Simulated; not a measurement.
# Th4Si4, 8 atoms: time against threads

To be measured: the time of a relaxation at PBEsol on Th4Si4, and how the time changes with the share of the machine.

Program: an electronic-structure code (relaxation, PBEsol, plane waves PAW). Host: Intel Xeon 6975P-C (Granite Rapids), 96 cores, 190 hardware threads, 362 GiB; it was booked for these runs alone, one at a time. Each run is timed once from launch to exit, start-up included.

### Step 1. The job

The cell holds 8 atoms in 193 Å³.

### Step 2. Baseline

Contents of input.yaml:

```yaml
crystal:
  lattice:
    - [7.880000, 0.000000, 0.000000]
    - [0.000000, 4.150000, 0.000000]
    - [0.000000, 0.000000, 5.890000]
  atoms:
    - { symbol: Th, position: [0.180000, 0.250000, 0.130000] }
    - { symbol: Th, position: [0.820000, 0.750000, 0.870000] }
    - { symbol: Th, position: [0.320000, 0.750000, 0.630000] }
    - { symbol: Th, position: [0.680000, 0.250000, 0.370000] }
    - { symbol: Si, position: [0.030000, 0.250000, 0.610000] }
    - { symbol: Si, position: [0.970000, 0.750000, 0.390000] }
    - { symbol: Si, position: [0.470000, 0.750000, 0.110000] }
    - { symbol: Si, position: [0.530000, 0.250000, 0.890000] }
kpoints:
  mp_grid: { grid: [6, 11, 8] }
hamiltonian:
  xc: pbesol
scf:
  occupations: { method: gaussian, width: 0.1 }
relax:
  f_tol: 0.03
  max_steps: 30
  escape_saddle: false
```

On the command line:

```console
$ dft run input.yaml --threads 64 --backend cpu --events-out ev --progress --plain --runs-dir out
```

Output:

```text
The last accepted step is kept in <dir> (removed where the run ends without a failure and the disk answers)
pinning: not binding workers (pin `auto` leaves the workers unbound: the CPU quota is narrower than the CPUs that the planning thread may run on, so engines sharing the machine would bind the same CPUs; pin `on` binds them even so)
Engine: dft, x86_64-unknown-linux-gnu
Pseudopotentials: kind: paw
Pseudopotential: Th, paw, valence charge 12, recommended cutoff 420 eV (normal), Th.paw
Pseudopotential: Si, paw, valence charge 4, recommended cutoff 420 eV (normal), Si.paw
Functional definition: PBEsol
  exchange = pbesol_x
  correlation = pbesol_c
Crystal: 8 atoms, lattice volume = 192.615 Å³
Basis set: ecut = 420 eV, 3745 PW (Γ), exchange–correlation on 108×60×80 points (8 copies of the dense FFT grid, shifted against one another)
Bands: 40, of which v1, the nominal top of the filled ones, is band 32 counted from 1 (31 counted from 0)
Symmetry: 8 space group operations
Space group: Pnma (ITA 62), of the structure as read, at distance tolerance 5.8e-5 Å
k-points: 120 of 528
Non-local potential: Th, projectors of the file, l = 0: 3, l = 1: 2, l = 2: 2, l = 3: 3
Non-local potential: Si, projectors of the file, l = 0: 2, l = 1: 2, l = 2: 2
PAW form: soft (Blöchl's): semilocal exchange-correlation on the pseudo side does not see the compensation charge
PAW frozen core: Th, regenerated for the run's functional, and the local potential with it (the file was generated under x = pbe(κ = 0.804, μ = 0.2195149727645171), c = pbe(β = 0.06672455060314922))
PAW frozen core: Si, regenerated for the run's functional, and the local potential with it (the file was generated under x = pbe(κ = 0.804, μ = 0.2195149727645171), c = pbe(β = 0.06672455060314922))
PAW one-centre angular grid: Th, 590 points (default); XC on 64 Gauss nodes
PAW one-centre angular grid: Si, 110 points (default); XC on 64 Gauss nodes
Initial density: superposition of atomic densities (neutral atoms: chi_scale 0, normalization atom), corrected by the library's trained network
Initial wavefunctions: pseudopotential atomic-orbital guess
Functional: x = pbesol(κ = 0.804, μ = 0.12345679012345678), c = pbesol(β = 0.046)
SCF iter   1: F=—  HF=-54716.053888 eV  |F-HF|=—  |Δ(HF+E_count)|=         —  Δρ=4.09e-3  dr2=4.42e-2  ethr=1.77e-3  ⟨swp⟩=5.5  Hψ=22172  notcnv=0
preconditioner: auto → Kerker (q_TF=auto, 2.271 Å⁻¹)  [metal: Δε(μ)=0.002 eV  Ē_g=10.380 eV  σ=0.100 eV  W_gap=0.01  n_scr=38 (ndim 8)  ℏωp=20.0 eV  f_vac=0.000  D(μ)=5.78/eV (n_scr^D=42)]
SCF iter   2: F=—  HF=-54716.046112 eV  |F-HF|=—  |Δ(HF+E_count)|=   7.78e-3  Δρ=2.29e-3  dr2=1.16e-2  ethr=6.90e-5  ⟨swp⟩=2.4  Hψ=8907  notcnv=0  defer=1
SCF iter   3: F=—  HF=-54716.044176 eV  |F-HF|=—  |Δ(HF+E_count)|=   1.94e-3  Δρ=3.68e-4  dr2=4.07e-4  ethr=1.81e-5  ⟨swp⟩=2.5  Hψ=7140  notcnv=0  defer=1
iter 4 did not close the SCF: its close was put off for the readings that it lacked (scf_convergence_deferred on its scf_iter line)
SCF iter   4: F=-54716.044114 eV  HF=-54716.044124 eV  |F-HF|=9.75e-6  |Δ(HF+E_count)|=   5.15e-5  Δρ=9.20e-5  dr2=2.19e-5  ethr=6.35e-7  ⟨swp⟩=2.0  Hψ=6533  notcnv=0  defer=1
iter 5 did not close the SCF: its close was put off for the readings that it lacked (scf_convergence_deferred on its scf_iter line)
SCF iter   5: F=-54716.044121 eV  HF=-54716.044121 eV  |F-HF|=1.65e-7  |Δ(HF+E_count)|=   2.93e-6  Δρ=1.38e-5  dr2=4.81e-7  ethr=3.43e-8  ⟨swp⟩=2.2  Hψ=6871  notcnv=0  defer=2
SCF iter   6: F=-54716.044121 eV  HF=-54716.044121 eV  |F-HF|=9.26e-9  |Δ(HF+E_count)|=   5.42e-8  Δρ=2.98e-6  dr2=2.18e-8  ethr=7.52e-10  ⟨swp⟩=1.4  Hψ=14050  notcnv=0
SCF 1 converged in 6 iterations: F = -54716.044121 eV  dr2 = 2.18e-8
relax step   1: F+E_penalty+E_count = -54716.04412113 eV  Δ(F+E_penalty+E_count) = +0.000e0 eV  max|allowed force component| = 5.882e-1 eV/Å  Δτ_max = 0.0000 Å  (6 SCF iters, dr2 threshold 2.25e-5 eV, accepted)
Initial density: handed on by an earlier stage of this run
Initial wavefunctions: those handed on with the density
iter 1 solved again at ethr=3.66e-4 eV; its pass at ethr=3.10e-3 eV (dr2=2.34e-1 eV) is discarded
SCF iter   1: F=—  HF=-54716.203030 eV  |F-HF|=—  |Δ(HF+E_count)|=         —  Δρ=7.01e-3  dr2=2.31e-1  ethr=3.66e-4  ⟨swp⟩=1.0  Hψ=22138  notcnv=0  defer=139
preconditioner: auto → Kerker (q_TF=auto, 2.271 Å⁻¹)  [metal: Δε(μ)=0.002 eV  Ē_g=10.355 eV  σ=0.100 eV  W_gap=0.01  n_scr=38 (ndim 8)  ℏωp=20.0 eV  f_vac=0.000  D(μ)=5.28/eV (n_scr^D=38)]
SCF iter   2: F=—  HF=-54716.156163 eV  |F-HF|=—  |Δ(HF+E_count)|=   4.69e-2  Δρ=3.88e-3  dr2=7.00e-2  ethr=3.61e-4  ⟨swp⟩=1.0  Hψ=4594  notcnv=0  defer=139
SCF iter   3: F=—  HF=-54716.135559 eV  |F-HF|=—  |Δ(HF+E_count)|=   2.06e-2  Δρ=5.22e-4  dr2=5.63e-4  ethr=1.09e-4  ⟨swp⟩=2.0  Hψ=6329  notcnv=0  defer=139
SCF iter   4: F=—  HF=-54716.135440 eV  |F-HF|=—  |Δ(HF+E_count)|=   1.20e-4  Δρ=9.57e-5  dr2=2.03e-5  ethr=8.79e-7  ⟨swp⟩=2.7  Hψ=8690  notcnv=0  defer=216
SCF iter   5: F=-54716.135436 eV  HF=-54716.135436 eV  |F-HF|=1.33e-7  |Δ(HF+E_count)|=   3.51e-6  Δρ=1.38e-5  dr2=3.95e-7  ethr=3.18e-8  ⟨swp⟩=4.1  Hψ=16227  notcnv=0
SCF 2 converged in 5 iterations: F = -54716.135436 eV  dr2 = 3.95e-7
relax step   2: F+E_penalty+E_count = -54716.13543603 eV  Δ(F+E_penalty+E_count) = -9.131e-2 eV  max|allowed force component| = 4.072e-1 eV/Å  Δτ_max = 0.1070 Å  (5 SCF iters, dr2 threshold 2.16e-5 eV, accepted)
[... 52 lines ...]
the relaxation is at rest under the 8 symmetry operations that the run kept from its start: a minimum is not shown. Its forces are averaged over those operations, so it could read a force along 4 of the 21 independent moves of the atoms that `relax.constraints
SCF converged after 5 iterations
Stability not checked: this state was not tested for a lower state beside it, because too few of the mixer's solves of this state at the end of the SCF gave a reading for the test (the SCF was short, the solves that were read can be of a state that the SCF has
Free energy (F): -54716.225875 eV
Harris-Foulkes:  -54716.225875 eV  (|F-HF|=1.45e-9)
Internal energy: -54716.201536 eV  (E = F + TS)
E sigma→0 (E₀):  -54716.213706 eV
Entropy (-TS):   -0.024338 eV (-3.042 meV/atom)
Fermi energy:    13.249501 eV
--- Per-component energies (eV) ---
  E_band       = 8.944907
  E_kinetic    = 1061.664049
  E_local      = -1414.948924  (includes V_loc(G=0)·N_el)
  E_nonlocal   = 734.696573
  E_hartree    = 363.317494
  E_xc         = -1767.816265
  E_vxc        = -905.086238  (∫ρ·V_xc dr)
  E_paw        = -49485.998436  (= ΣΔE_a)
  E_vpaw       = -194.015105  (= ΣTr[D̂ρ^β])
  E_aug_tail   = 0.000023  (compensation charges beyond the density's cutoff)
  E_ewald      = -4207.791607
  E_core_change = 0.675557  (= ΣΔE_core)
  E_smearing   = -0.024338  (= −TS)
  E_closure    = -0.000000  (closes the sum)
  Σ components = -54716.225875   (vs F -54716.225875, Δ=0.00e0)
--- Forces (eV/Å), atoms counted from 1 ---
  atom   1  Th    -0.00115503    -0.00000000    -0.00507050
  atom   2  Th     0.00115503     0.00000000     0.00507050
  atom   3  Th     0.00115503     0.00000000    -0.00507050
  atom   4  Th    -0.00115503    -0.00000000     0.00507050
  atom   5  Si    -0.00371090    -0.00000000    -0.00001086
  atom   6  Si     0.00371090     0.00000000     0.00001086
  atom   7  Si     0.00371090     0.00000000    -0.00001086
  atom   8  Si    -0.00371090    -0.00000000     0.00001086
  max |Σ_I F_I| component: 3.47e-18 eV/Å
--- Relaxed structure (4 steps of the walk, 4 accepted, 0 SCFs on fresh bases) ---
  F+E_penalty+E_count = -54716.22587491 eV   max|allowed force component| = 5.070e-3 eV/Å
  atoms:
    - { symbol: Th, position: [0.17962658045939692, 0.25, 0.12450950901535736] }
    - { symbol: Th, position: [0.8203734195406029, 0.7500000000000001, 0.8754904909846428] }
    - { symbol: Th, position: [0.320373419540603, 0.7500000000000001, 0.6245095090153574] }
    - { symbol: Th, position: [0.679626580459397, 0.25, 0.37549049098464266] }
    - { symbol: Si, position: [0.037989363503304646, 0.25, 0.6269050864521186] }
    - { symbol: Si, position: [0.9620106364966953, 0.7500000000000001, 0.3730949135478814] }
    - { symbol: Si, position: [0.4620106364966953, 0.7500000000000001, 0.1269050864521186] }
    - { symbol: Si, position: [0.5379893635033046, 0.25, 0.8730949135478815] }
```

Wall time 6 s, CPU time 5.6 min, peak memory 4.4 GiB, 21 SCF iterations in all (64 threads).

Size of the job: 120 k-points, 3745 plane waves, 40 bands, 64 valence electrons, 8 symmetry operations.

Where the time went (the program's own counters):

| phase | seconds | share of the wall time |
| --- | --- | --- |
| diag | 2.9 | 48 % |
| complement_search | 1.7 | 28 % |
| density | 0.24 | 4 % |
| forces | 0.23 | 4 % |
| potential | 0.12 | 2 % |

### Step 3. On 8 threads

input.yaml is that of step 2.

On the command line:

```console
$ dft run input.yaml --threads 8 --backend cpu --events-out ev --progress --plain --runs-dir out
```

Output:

```text
[... 1 set-up line as earlier in the session ...]
pinning: not binding workers (pin `auto` leaves the workers unbound: the CPU quota is narrower than the CPUs that the planning thread may run on, so engines sharing the machine would bind the same CPUs; pin `on` binds them even so)
[... 7 set-up lines as earlier in the session ...]
Crystal: 8 atoms, lattice volume = 192.615 Å³
Basis set: ecut = 420 eV, 3745 PW (Γ), exchange–correlation on 108×60×80 points (8 copies of the dense FFT grid, shifted against one another)
Bands: 40, of which v1, the nominal top of the filled ones, is band 32 counted from 1 (31 counted from 0)
[... 2 set-up lines as earlier in the session ...]
k-points: 120 of 528
[... 10 set-up lines as earlier in the session ...]
SCF iter   1: F=—  HF=-54716.053888 eV  |F-HF|=—  |Δ(HF+E_count)|=         —  Δρ=4.09e-3  dr2=4.42e-2  ethr=1.77e-3  ⟨swp⟩=5.5  Hψ=22172  notcnv=0
preconditioner: auto → Kerker (q_TF=auto, 2.271 Å⁻¹)  [metal: Δε(μ)=0.002 eV  Ē_g=10.380 eV  σ=0.100 eV  W_gap=0.01  n_scr=38 (ndim 8)  ℏωp=20.0 eV  f_vac=0.000  D(μ)=5.78/eV (n_scr^D=42)]
SCF iter   2: F=—  HF=-54716.046112 eV  |F-HF|=—  |Δ(HF+E_count)|=   7.78e-3  Δρ=2.29e-3  dr2=1.16e-2  ethr=6.90e-5  ⟨swp⟩=2.4  Hψ=8907  notcnv=0  defer=1
SCF iter   3: F=—  HF=-54716.044176 eV  |F-HF|=—  |Δ(HF+E_count)|=   1.94e-3  Δρ=3.68e-4  dr2=4.07e-4  ethr=1.81e-5  ⟨swp⟩=2.5  Hψ=7140  notcnv=0  defer=1
[... 2 lines left out ...]
iter 5 did not close the SCF: its close was put off for the readings that it lacked (scf_convergence_deferred on its scf_iter line)
SCF iter   5: F=-54716.044121 eV  HF=-54716.044121 eV  |F-HF|=1.65e-7  |Δ(HF+E_count)|=   2.93e-6  Δρ=1.38e-5  dr2=4.81e-7  ethr=3.43e-8  ⟨swp⟩=2.2  Hψ=6837  notcnv=0  defer=2
SCF iter   6: F=-54716.044121 eV  HF=-54716.044121 eV  |F-HF|=9.23e-9  |Δ(HF+E_count)|=   5.47e-8  Δρ=2.98e-6  dr2=2.18e-8  ethr=7.51e-10  ⟨swp⟩=1.4  Hψ=14037  notcnv=0
SCF 1 converged in 6 iterations: F = -54716.044121 eV  dr2 = 2.18e-8
relax step   1: F+E_penalty+E_count = -54716.04412113 eV  Δ(F+E_penalty+E_count) = +0.000e0 eV  max|allowed force component| = 5.882e-1 eV/Å  Δτ_max = 0.0000 Å  (6 SCF iters, dr2 threshold 2.25e-5 eV, accepted)
[... 9 lines left out ...]
SCF 2 converged in 5 iterations: F = -54716.135436 eV  dr2 = 3.95e-7
relax step   2: F+E_penalty+E_count = -54716.13543603 eV  Δ(F+E_penalty+E_count) = -9.131e-2 eV  max|allowed force component| = 4.072e-1 eV/Å  Δτ_max = 0.1070 Å  (5 SCF iters, dr2 threshold 2.16e-5 eV, accepted)
[... 52 lines ...]
the relaxation is at rest under the 8 symmetry operations that the run kept from its start: a minimum is not shown. Its forces are averaged over those operations, so it could read a force along 4 of the 21 independent moves of the atoms that `relax.constraints
SCF converged after 5 iterations
Stability not checked: this state was not tested for a lower state beside it, because too few of the mixer's solves of this state at the end of the SCF gave a reading for the test (the SCF was short, the solves that were read can be of a state that the SCF has
Free energy (F): -54716.225875 eV
Harris-Foulkes:  -54716.225875 eV  (|F-HF|=1.41e-9)
Internal energy: -54716.201536 eV  (E = F + TS)
E sigma→0 (E₀):  -54716.213706 eV
Entropy (-TS):   -0.024338 eV (-3.042 meV/atom)
Fermi energy:    13.249501 eV
--- Per-component energies (eV) ---
  E_band       = 8.944906
  E_kinetic    = 1061.664049
  E_local      = -1414.948924  (includes V_loc(G=0)·N_el)
  E_nonlocal   = 734.696573
  E_hartree    = 363.317494
  E_xc         = -1767.816265
  E_vxc        = -905.086238  (∫ρ·V_xc dr)
  E_paw        = -49485.998436  (= ΣΔE_a)
  E_vpaw       = -194.015105  (= ΣTr[D̂ρ^β])
  E_aug_tail   = 0.000023  (compensation charges beyond the density's cutoff)
  E_ewald      = -4207.791607
  E_core_change = 0.675557  (= ΣΔE_core)
  E_smearing   = -0.024338  (= −TS)
  E_closure    = -0.000000  (closes the sum)
  Σ components = -54716.225875   (vs F -54716.225875, Δ=0.00e0)
--- Forces (eV/Å), atoms counted from 1 ---
  atom   1  Th    -0.00115502     0.00000000    -0.00507042
  atom   2  Th     0.00115502     0.00000000     0.00507042
  atom   3  Th     0.00115502     0.00000000    -0.00507042
  atom   4  Th    -0.00115502    -0.00000000     0.00507042
  atom   5  Si    -0.00371090    -0.00000000    -0.00001093
  atom   6  Si     0.00371090     0.00000000     0.00001093
  atom   7  Si     0.00371090     0.00000000    -0.00001093
  atom   8  Si    -0.00371090    -0.00000000     0.00001093
  max |Σ_I F_I| component: 6.94e-18 eV/Å
--- Relaxed structure (4 steps of the walk, 4 accepted, 0 SCFs on fresh bases) ---
  F+E_penalty+E_count = -54716.22587491 eV   max|allowed force component| = 5.070e-3 eV/Å
  atoms:
    - { symbol: Th, position: [0.17962658072823443, 0.25, 0.12450950849077243] }
    - { symbol: Th, position: [0.8203734192717655, 0.7500000000000001, 0.8754904915092275] }
    - { symbol: Th, position: [0.3203734192717655, 0.7500000000000001, 0.6245095084907724] }
    - { symbol: Th, position: [0.6796265807282343, 0.25, 0.37549049150922764] }
    - { symbol: Si, position: [0.03798936324541983, 0.25, 0.6269050876008292] }
    - { symbol: Si, position: [0.9620106367545801, 0.7500000000000001, 0.3730949123991709] }
    - { symbol: Si, position: [0.4620106367545801, 0.7500000000000001, 0.12690508760082916] }
    - { symbol: Si, position: [0.5379893632454198, 0.25, 0.8730949123991708] }
```

Wall time 12 s, CPU time 93 s, peak memory 1.4 GiB, 21 SCF iterations in all (8 threads).

### Step 4. On 1 thread

input.yaml is that of step 3.

On the command line:

```console
$ dft run input.yaml --threads 1 --backend cpu --events-out ev --progress --plain --runs-dir out
```

Output:

```text
[... 8 set-up lines as earlier in the session ...]
Crystal: 8 atoms, lattice volume = 192.615 Å³
Basis set: ecut = 420 eV, 3745 PW (Γ), exchange–correlation on 108×60×80 points (8 copies of the dense FFT grid, shifted against one another)
Bands: 40, of which v1, the nominal top of the filled ones, is band 32 counted from 1 (31 counted from 0)
[... 2 set-up lines as earlier in the session ...]
k-points: 120 of 528
[... 3 set-up lines as earlier in the session ...]
[... 47 lines left out ...]
  atom   1  Th    -0.00115501     0.00000000    -0.00507049
  atom   2  Th     0.00115501     0.00000000     0.00507049
  atom   3  Th     0.00115501     0.00000000    -0.00507049
  atom   4  Th    -0.00115501    -0.00000000     0.00507049
  atom   5  Si    -0.00371092    -0.00000000    -0.00001087
  atom   6  Si     0.00371092     0.00000000     0.00001087
  atom   7  Si     0.00371092     0.00000000    -0.00001087
  atom   8  Si    -0.00371092    -0.00000000     0.00001087
  max |Σ_I F_I| component: 5.20e-18 eV/Å
--- Relaxed structure (4 steps of the walk, 4 accepted, 0 SCFs on fresh bases) ---
  F+E_penalty+E_count = -54716.22587491 eV   max|allowed force component| = 5.070e-3 eV/Å
  atoms:
    - { symbol: Th, position: [0.1796265799056821, 0.25, 0.12450950872186829] }
    - { symbol: Th, position: [0.8203734200943177, 0.7500000000000001, 0.8754904912781316] }
    - { symbol: Th, position: [0.32037342009431785, 0.7500000000000001, 0.6245095087218683] }
    - { symbol: Th, position: [0.6796265799056822, 0.25, 0.3754904912781318] }
    - { symbol: Si, position: [0.037989364020516905, 0.25, 0.6269050864692756] }
    - { symbol: Si, position: [0.962010635979483, 0.7500000000000001, 0.3730949135307245] }
    - { symbol: Si, position: [0.46201063597948305, 0.7500000000000001, 0.12690508646927554] }
    - { symbol: Si, position: [0.5379893640205168, 0.25, 0.8730949135307245] }
```

Wall time 87 s, CPU time 87 s, peak memory 1 GiB, 21 SCF iterations in all (1 thread).

### Step 5. Speed-up with more threads

| threads | wall time | speed-up | efficiency | CPU time |
| --- | --- | --- | --- | --- |
| 1 | 87 s | 1 | 100 % | 87 s |
| 8 | 12 s | 7 | 87 % | 93 s |
| 64 | 6 s | 14 | 22 % | 5.6 min |

### Step 6. Outcome

```
                     quantity                value
                    reference    6 s on 64 threads
         fastest over threads            6 s on 64
speed-up from 1 to 64 threads  14 (22 % efficient)
```

In words: Going from 1 to 64 threads cuts the time by a factor of 14, 22 % of the ideal. Efficiency stays over one half up to 8 threads among the points run; beyond that, several jobs side by side use the machine better. In the reference run the eigensolver takes 48 % of the time. The figures hold for this build, input and host.
